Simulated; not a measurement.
**YInCu4: a relaxation**

The task is a relaxation on YInCu4. The structure is shown as the input types it.

Computed with an electronic-structure code (DFT PBE, scalar-relativistic, plane waves, PAW; settings changed (as first typed), unless a step's input says otherwise).

7 further runs of the same task are left out: 3 that didn't finish, 4 set aside as unsound or not needed. Runs told in other sessions of the task aren't counted.

### Step 1. The structure to begin with

The structure is cubic, space group F-43m (No. 216). Conventional cell: a = 7.252 Å, b = 7.252 Å, c = 7.252 Å, α = 90.00°, β = 90.00°, γ = 90.00°. Cu (site symmetry 3m) is surrounded by 6 Cu at 2.55 to 2.57 Å and 3 In at 3.01 Å and 3 Y at 3.01 Å. Y (site symmetry -43m) is surrounded by 12 Cu at 3.01 Å and 4 In at 3.14 Å. In (site symmetry -43m) is surrounded by 12 Cu at 3.01 Å and 4 Y at 3.14 Å.

The input asks for a charge of +4 e on the cell.

Coordinates:

```cif
data_structure
_symmetry_space_group_name_H-M 'P 1'
_symmetry_Int_Tables_number 1
_cell_length_a 5.1282
_cell_length_b 5.1282
_cell_length_c 5.1282
_cell_angle_alpha 60.000
_cell_angle_beta 60.000
_cell_angle_gamma 60.000
_cell_volume 95.36
loop_
_atom_site_label
_atom_site_type_symbol
_atom_site_fract_x
_atom_site_fract_y
_atom_site_fract_z
_atom_site_occupancy
Cu1 Cu 0.62447 0.12658 0.62447 1
Cu2 Cu 0.62447 0.62447 0.12658 1
Cu3 Cu 0.62447 0.62447 0.62447 1
Cu4 Cu 0.12658 0.62447 0.62447 1
Y1 Y 0.00000 0.00000 0.00000 1
In1 In 0.25000 0.25000 0.25000 1
```

### Step 2. Running it

Contents of input.yaml:

```yaml
crystal:
  lattice:
    - [0.0, 3.6261989132, 3.6261989132]
    - [3.6261989132, 0.0, 3.6261989132]
    - [3.6261989132, 3.6261989132, 0.0]
  atoms:
    - { symbol: Cu, position: [0.6244746835, 0.1265759494, 0.6244746835] }
    - { symbol: Cu, position: [0.6244746835, 0.6244746835, 0.1265759494] }
    - { symbol: Cu, position: [0.6244746835, 0.6244746835, 0.6244746835] }
    - { symbol: Cu, position: [0.1265759494, 0.6244746835, 0.6244746835] }
    - { symbol: "Y", position: [0.0, 0.0, 0.0] }
    - { symbol: In, position: [0.25, 0.25, 0.25] }
basis:
  ecutwfc: 420
kpoints:
  mp_grid: { grid: [8, 8, 8] }
hamiltonian:
  xc: pbe
scf:
  occupations: { method: gaussian, width: 0.05 }
  max_iter: 60
output:
  forces: true
  eigenvalues: true
  stress: true
relax:
  adjacent_minimum: "off"
  f_tol: 0.01
  max_steps: 50
  cell: { stress_tol: 0.1 }
total_charge: 4
```

Launch:

```
dft run input.yaml --threads 8 --pin off --max-ram 14336MiB --backend cpu --events-out ev --progress --plain --runs-dir out
```

**Question.** How will this run end, and is anything wrong with its input?

This run ends as converged. Convergence says nothing about whether the input makes sense.

The suspect setting: total_charge is 4. With this charge the calculation describes a differently charged system.

Run again and compare: delete total_charge (the default then holds).

Timing: of two timed runs behind this (inputs of 6 atoms), the shorter took 8.8 s of wall time and the longer 24 s, on 8 threads of Arm Neoverse V2. Among them: PBE cell relaxation, 8.8 s. The hosts were shared, so the times are rough. The program was a development build.
